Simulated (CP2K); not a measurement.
# CH4As (SMILES [CH2][AsH2]) at IPEA1-xTB, part 2 of 2

CP2K 2026.2.

## 3. The singlet cation at the same level

Input file qs.inp:

```
&GLOBAL
    PROJECT_NAME qs
    RUN_TYPE ENERGY_FORCE
    PRINT_LEVEL MEDIUM
&END
&FORCE_EVAL
    METHOD QUICKSTEP
    &DFT
        CHARGE 1
        &QS
            METHOD XTB
            EPS_DEFAULT 1.0E-10
            &XTB
                GFN_TYPE TBLITE
                &TBLITE
                    METHOD IPEA1
                &END
                CHECK_ATOMIC_CHARGES F
            &END
        &END
        &POISSON
            PERIODIC NONE
            POISSON_SOLVER ANALYTIC
        &END
        &SCF
            SCF_GUESS ATOMIC
            EPS_SCF 1.0E-06
            MAX_SCF 150
            ADDED_MOS 4
            &DIAGONALIZATION
                ALGORITHM STANDARD
            &END
            &MIXING
                METHOD DIRECT_P_MIXING
                ALPHA 0.4
            &END
            &SMEAR ON
                METHOD FERMI_DIRAC
                ELECTRONIC_TEMPERATURE [K] 300
            &END
        &END
        &PRINT
            &MOMENTS
                PERIODIC F
                REFERENCE COM
                MAX_MOMENT 1
            &END
            &MO ON
                ENERGIES T
                OCCUPATION_NUMBERS T
                NDIGITS 6
                &EACH
                    QS_SCF 0
                &END
                ADD_LAST NUMERIC
            &END
            &HIRSHFELD OFF
            &END
        &END
    &END
    &SUBSYS
        &CELL
            ABC 9.4 11.1 9.9
            PERIODIC NONE
        &END
        &COORD
            C     -0.154790    -0.847590     0.019690
            As     0.571540     0.856690     0.335580
            H     -0.764110    -1.306580     0.785600
            H      0.411520    -1.556660    -0.568330
            H      0.666700     1.280320    -1.099250
            H     -0.730860     1.573820     0.526700
        &END
        &TOPOLOGY
            &CENTER_COORDINATES
            &END
        &END
    &END
    &PRINT
        &FORCES ON
        &END
    &END
&END
```

Launch:

```sh
$ OMP_NUM_THREADS=1 cp2k.psmp -i qs.inp > qs.out 2>&1
```

The program printed:

```text
CP2K| version string:                                       CP2K version 2026.2
 CP2K| Input file name                                                    qs.inp

 GLOBAL| Basis set file name                                           BASIS_SET
 GLOBAL| Potential file name                                           POTENTIAL
 GLOBAL| Coordinate file name                                      __STD_INPUT__
 GLOBAL| Method name                                                        CP2K
 GLOBAL| Project name                                                         qs
 GLOBAL| Run type                                                   ENERGY_FORCE
 GLOBAL| FFT library                                                       FFTW3
 GLOBAL| Diagonalization library                                       ScaLAPACK
 GLOBAL| Global print level                                               MEDIUM
 GLOBAL| Total number of message passing processes                             1
 GLOBAL| Number of threads for this process                                    1
 GLOBAL| CPU model name                                                  UNKNOWN

 CELL| Volume [angstrom^3]:                                          1032.966000
 CELL| Vector a [angstrom]:       9.400     0.000     0.000   |a| =     9.400000
 CELL| Vector b [angstrom]:       0.000    11.100     0.000   |b| =    11.100000
 CELL| Vector c [angstrom]:       0.000     0.000     9.900   |c| =     9.900000
 CELL| Angle (b,c), alpha [degree]:                                    90.000000
 CELL| Angle (a,c), beta  [degree]:                                    90.000000
 CELL| Angle (a,b), gamma [degree]:                                    90.000000
 CELL| Numerically orthorhombic:                                             YES
 CELL| Periodicity                                                          NONE

 GENERATE|  Preliminary Number of Bonds generated:                             0
 GENERATE|  Achieved consistency in connectivity generation.

                  #####   #####        #     #   #     #       #
                 #     # #     #      #    ##### #     #   # #####  ####
                 #     # #           #       #   ###   #       #   #    #
                 #     #  #####     #        #   #  #  #   #   #   ######
                 #   # #       #   #         #   #   # #   #   #   #
                 #    #  #     #  #          #   #  #  # # #   #    #   #
                  #### #  #####  #           #   ###   ##  #   #     ###

                                   IPEA1-xTB
                                 Version 0.0

 xTB| Parameter file                                             xTB1_parameters
 xTB| Basis expansion STO-NG                                                   6
 xTB| Basis expansion STO-NG for Hydrogen                                      4
 xTB| Repulsive pair potential accuracy                               0.1000E-09
 xTB| Repulsive enhancement factor                                      0.000000
 xTB| Halogen interaction potential                                            T
 xTB| Halogen interaction potential cutoff radius                         20.000
 xTB| Nonbonded interactions                                                   F
 xTB| vdW potential type:                                              DFTD3(BJ)
 xTB| D3 Dispersion: Parameter                                         dftd3.dat
 xTB| Huckel constants ks kp kd                        1.850     2.250     2.000
 xTB| Huckel constants ksp k2sh                                  2.080     2.850
 xTB| Mataga-Nishimoto exponent                                            2.000
 xTB| Repulsion potential exponent                                         1.500
 xTB| Coordination number scaling kcn(s) kcn(p) kc     0.006    -0.003    -0.005
 xTB| Electronegativity scaling                                           -0.007
 xTB| Halogen potential scaling kxr kx2                          1.300     0.440
 xTB| SCC mixer:                                                       AUTO
 xTB| tblite accuracy:                                                 1.000E+00
 xTB| tblite SCC mixer damping:                                            0.400
 xTB| tblite SCC mixer iterations:                                           250
 xTB| tblite SCC mixer memory:                                               250
 xTB| tblite SCC mixer solver:                                         GVD
 xTB| tblite SCC mixer omega0:                                         1.000E-02
 xTB| tblite SCC mixer min weight:                                     1.000E+00
 xTB| tblite SCC mixer max weight:                                     1.000E+05
 xTB| tblite SCC mixer weight factor:                                  1.000E-02

 ATOMIC KIND INFORMATION

  1. Atomic kind: C                                     Number of atoms:       1

     Orbital Basis Set                                                 C _STO-9G

       Number of orbital shell sets:                                           3
       Number of orbital shells:                                               3
       Number of primitive Cartesian functions:                               21
       Number of Cartesian basis functions:                                    5
       Number of spherical basis functions:                                    5
       Norm type:                                                              3

     AE Potential information for                                         Carbon
       Gaussian exponent of the core charge distribution:               3.373250
       Electronic configuration (s p d ...):                       2   2   0   0

  2. Atomic kind: As                                    Number of atoms:       1

     Orbital Basis Set                                                 As_STO-6G

       Number of orbital shell sets:                                           3
       Number of orbital shells:                                               3
       Number of primitive Cartesian functions:                               16
       Number of Cartesian basis functions:                                   10
       Number of spherical basis functions:                                    9
       Norm type:                                                              3

     AE Potential information for                                        Arsenic
       Gaussian exponent of the core charge distribution:               1.388889
       Electronic configuration (s p d ...):                       2   3   0   0

  3. Atomic kind: H                                     Number of atoms:       4

     Orbital Basis Set                                                 H _STO-7G

       Number of orbital shell sets:                                           2
       Number of orbital shells:                                               2
       Number of primitive Cartesian functions:                               11
       Number of Cartesian basis functions:                                    2
       Number of spherical basis functions:                                    2
       Norm type:                                                              3

     AE Potential information for                                       Hydrogen
       Gaussian exponent of the core charge distribution:              12.500000
       Electronic configuration (s p d ...):                       1   0   0   0

 MOLECULE KIND INFORMATION

 All atoms are their own molecule, skipping detailed information

 TOTAL NUMBERS AND MAXIMUM NUMBERS

  Total number of            - Atomic kinds:                                   3
                             - Atoms:                                          6
                             - Shell sets:                                    14
                             - Shells:                                        14
                             - Primitive Cartesian functions:                 81
                             - Cartesian basis functions:                     23
                             - Spherical basis functions:                     22

  Maximum angular momentum of the orbital basis functions:                     2

 MODULE QUICKSTEP: ATOMIC COORDINATES IN ANGSTROM

   Atom Kind Element         X             Y             Z       Z(eff)     Mass
      1    1 C     6      4.593915      4.693830      5.126515   4.0000  12.0107
      2    2 As   33      5.320245      6.398110      5.442405   5.0000  74.9216
      3    3 H     1      3.984595      4.234840      5.892425   1.0000   1.0079
      4    3 H     1      5.160225      3.984760      4.538495   1.0000   1.0079
      5    3 H     1      5.415405      6.821740      4.007575   1.0000   1.0079
      6    3 H     1      4.017845      7.115240      5.633525   1.0000   1.0079

 SCF PARAMETERS         Density guess:                                    ATOMIC
                        --------------------------------------------------------
                        max_scf:                                             150
                        max_scf_history:                                       0
                        max_diis:                                              4
                        --------------------------------------------------------
                        eps_scf:                                        1.00E-06
                        eps_scf_history:                                0.00E+00
                        eps_diis:                                       1.00E-01
                        eps_eigval:                                     1.00E-05
                        --------------------------------------------------------
                        level_shift [a.u.]:                             0.000000
                        added MOs                                        16    0
                        --------------------------------------------------------
                        Mixing method:                           DIRECT_P_MIXING
                        --------------------------------------------------------
                        Smear method:                                FERMI_DIRAC
                        Electronic temperature [K]:                        300.0
                        Electronic temperature [a.u.]:                  9.50E-04
                        Accuracy threshold:                             1.00E-10
                        --------------------------------------------------------
                        No outer SCF

 PW_GRID| Information for grid number                                          1
 PW_GRID| Cutoff [a.u.]                                                      1.0
 PW_GRID| spherical cutoff:                                                   NO
 PW_GRID|   Bounds   1             -4       3                Points:           8
 PW_GRID|   Bounds   2             -4       4                Points:           9
 PW_GRID|   Bounds   3             -4       4                Points:           9
 PW_GRID| Volume element (a.u.^3)   10.76         Volume (a.u.^3)      6970.8002
 PW_GRID| Grid span                                                    FULLSPACE

 POISSON| Solver                                                        ANALYTIC
 POISSON| Periodicity                                                       NONE

 Extrapolation method: initial_guess

 Number of electrons:                                                         12
 Number of occupied orbitals:                                                  6
 Number of molecular orbitals:                                                22

 Number of orbital functions:                                                 22
 Number of independent orbital functions:                                     22

 SCF WAVEFUNCTION OPTIMIZATION

  Step     Update method      Time    Convergence         Total energy    Change
  ------------------------------------------------------------------------------
     1 TBLite/Diag 0.40E+00    0.0     0.52981758        -6.5081626899 -6.51E+00
     2 TBLite/Diag 0.40E+00    0.0     0.75977112        -5.9018741233  6.06E-01
     3 TBLite/Diag 0.40E+00    0.0     0.47132702        -6.8618418354 -9.60E-01
     4 TBLite/Diag 0.40E+00    0.0     0.08807560        -6.9119070243 -5.01E-02
     5 TBLite/Diag 0.40E+00    0.0     0.04521712        -6.9122059354 -2.99E-04
     6 TBLite/Diag 0.40E+00    0.0     0.03398641        -6.9134915798 -1.29E-03
     7 TBLite/Diag 0.40E+00    0.0     0.00797596        -6.9139123132 -4.21E-04
     8 TBLite/Diag 0.40E+00    0.0     0.00335340        -6.9139507709 -3.85E-05
     9 TBLite/Diag 0.40E+00    0.0     0.00016542        -6.9139508585 -8.77E-08
    10 TBLite/Diag 0.40E+00    0.0     0.00004780        -6.9139508533  5.24E-09
    11 TBLite/Diag 0.40E+00    0.0     0.00004566        -6.9139508600 -6.65E-09
    12 TBLite/Diag 0.40E+00    0.0     0.00000110        -6.9139508600 -3.93E-12
    13 TBLite/Diag 0.40E+00    0.0     0.00000002        -6.9139508600 -2.66E-15

  *** SCF run converged in    13 steps ***

  Core Hamiltonian energy:                                     -7.09821611226259
  Repulsive potential energy:                                   0.08110542192881
  Electrostatic energy:                                         0.10444239626838
  Self-consistent dispersion energy:                            0.00000000000000
  Non-self consistent dispersion energy:                       -0.00128256589886
  Correction for halogen bonding:                               0.00000000000000
  Electronic entropic energy:                                  -0.00000000000000
  Fermi energy:                                                -0.62053421195407

  Total energy:                                                -6.91395085996426
  Total energy (extrapolated to T->0):                         -6.91395085996426

 MULLIKEN POPULATION ANALYSIS

  # Atom   Element   Kind        Atomic population                    Net charge
       1     C          1                 3.914378                      0.085622
       2     As         2                 4.759503                      0.240497
       3     H          3                 0.835818                      0.164182
       4     H          3                 0.835773                      0.164227
       5     H          3                 0.826915                      0.173085
       6     H          3                 0.827613                      0.172387
 # Total charge                          12.000000                      1.000000

 TB_DIPOLE| Dipole type                                             non-periodic
 TB_DIPOLE| Ref. Point [Bohr]       9.81597824      11.59348680      10.17028885
 TB_DIPOLE| Moment [a.u.]          -0.73690396      -0.82653218      -0.48469375
 TB_DIPOLE| Moment [Debye]         -1.87302287      -2.10083506      -1.23196852
 TB_DIPOLE| Derivative [a.u.]       0.00000000       0.00000000       0.00000000

 MO| EIGENVALUES AND OCCUPATION NUMBERS
 MO|
 MO|  Index      Eigenvalue [a.u.]        Eigenvalue [eV]             Occupation
 MO|      1              -1.092222             -29.720869               2.000000
 MO|      2              -0.936064             -25.471587               2.000000
 MO|      3              -0.768565             -20.913727               2.000000
[... 18 lines of this table left out ...]
 MO|     22               7.941305             216.093908               0.000000
 MO| Sum:                                                              12.000000
 MO| E(Fermi):           -0.620534 a.u.        -16.885595 eV
 MO| Band gap:            0.092470 a.u.          2.516234 eV

 ENERGY| Total FORCE_EVAL ( QS ) energy [hartree]             -6.913950859964261

 FORCES| Atomic forces [hartree/bohr]
 FORCES|   Atom     x               y               z               |f|
 FORCES|      1  2.78311151E-02  2.26048502E-02  1.95959294E-02   4.08601355E-02
 FORCES|      2 -4.95614857E-02 -7.05772345E-03 -4.12888462E-02   6.48916108E-02
 FORCES|      3 -5.52675278E-03 -1.94132092E-03 -3.11699030E-03   6.63546168E-03
 FORCES|      4 -4.48565898E-03 -2.01008533E-03 -4.55309011E-03   6.70016486E-03
 FORCES|      5  1.18500607E-02 -4.98243022E-03  1.94329199E-02   2.32999340E-02
 FORCES|      6  1.98927217E-02 -6.61329027E-03  9.93007724E-03   2.31961725E-02
 FORCES| Sum     4.16333634E-17 -1.00613962E-16  4.51028104E-17
 FORCES| Total atomic force                                       1.17859110E-16

 MEMORY| Estimated peak process memory [MiB]                                 143

 -------------------------------------------------------------------------------
 ----                             MULTIGRID INFO                            ----
 -------------------------------------------------------------------------------
 total grid count     :          2352              cutoff [a.u.]            1.00

 -------------------------------------------------------------------------------
 -                                                                             -
 -                                T I M I N G                                  -
 -                                                                             -
 -------------------------------------------------------------------------------
 SUBROUTINE                       CALLS  ASD         SELF TIME        TOTAL TIME
                                MAXIMUM       AVERAGE  MAXIMUM  AVERAGE  MAXIMUM
 CP2K                                 1  1.0    0.004    0.004    0.044    0.044
 qs_forces                            1  2.0    0.000    0.000    0.032    0.032
 qs_energies                          1  3.0    0.000    0.000    0.029    0.029
 scf_env_do_scf                       1  4.0    0.000    0.000    0.024    0.024
 scf_env_do_scf_inner_loop           13  5.0    0.002    0.002    0.024    0.024
 qs_scf_new_mos                      13  6.0    0.000    0.000    0.019    0.019
 cp_dbcsr_plus_fm_fm_t               15  7.9    0.000    0.000    0.012    0.012
 calculate_dm_sparse                 14  7.0    0.000    0.000    0.012    0.012
 dbcsr_multiply_generic              15  8.9    0.001    0.001    0.010    0.010
 qs_init_subsys                       1  2.0    0.002    0.002    0.007    0.007
 make_m2s                            30  9.9    0.000    0.000    0.005    0.005
 copy_dbcsr_to_fm                    27  7.4    0.000    0.000    0.004    0.004
 dbcsr_complete_redistribute         57  9.2    0.002    0.002    0.003    0.003
 qs_diis_b_step                      12  7.0    0.000    0.000    0.003    0.003
 eigensolver                         14  7.0    0.001    0.001    0.003    0.003
 -------------------------------------------------------------------------------

 -------------------------------------------------------------------------------
```

Run time: 0.47 s. Hardware: 1 thread of Arm Neoverse N1, shared host; peak memory 0.14 GiB.

## 4. Results

This closing draws on all 2 parts.

At IPEA1-xTB:

| quantity | value |
| --- | --- |
| doublet CH4As: total energy | -7.38447 Eh |
| doublet CH4As: dipole moment (from atomic charges alone) | 0.27 D |
| doublet CH4As: HOMO energy (highest over α and β) | -9.67 eV |
| doublet CH4As: LUMO energy (lowest over α and β) | -8.99 eV |
| doublet CH4As: largest force on an atom | 1.144 eV/Å |
| singlet cation: total energy | -6.91395 Eh |
| singlet cation: HOMO energy | -18.49 eV |
| singlet cation: LUMO energy | -15.97 eV |
| singlet cation: HOMO–LUMO gap | 2.52 eV |
| singlet cation: largest force on an atom | 3.337 eV/Å |
| vertical ionisation energy (to the singlet cation) | 12.804 eV |

**Reading.** The vertical ionisation energy comes to 12.80 eV (295 kcal/mol). The largest force (doublet CH4As) is 1.14 eV/Å: the shape isn't a stationary point for this species at this level. Only the singlet of the ionised species was computed; a triplet could lie lower. No empirical shift is applied, and without it xTB methods put this difference several eV too high. The dipole (doublet CH4As) comes from point charges on the atoms alone, without atomic dipoles, so it is partial.
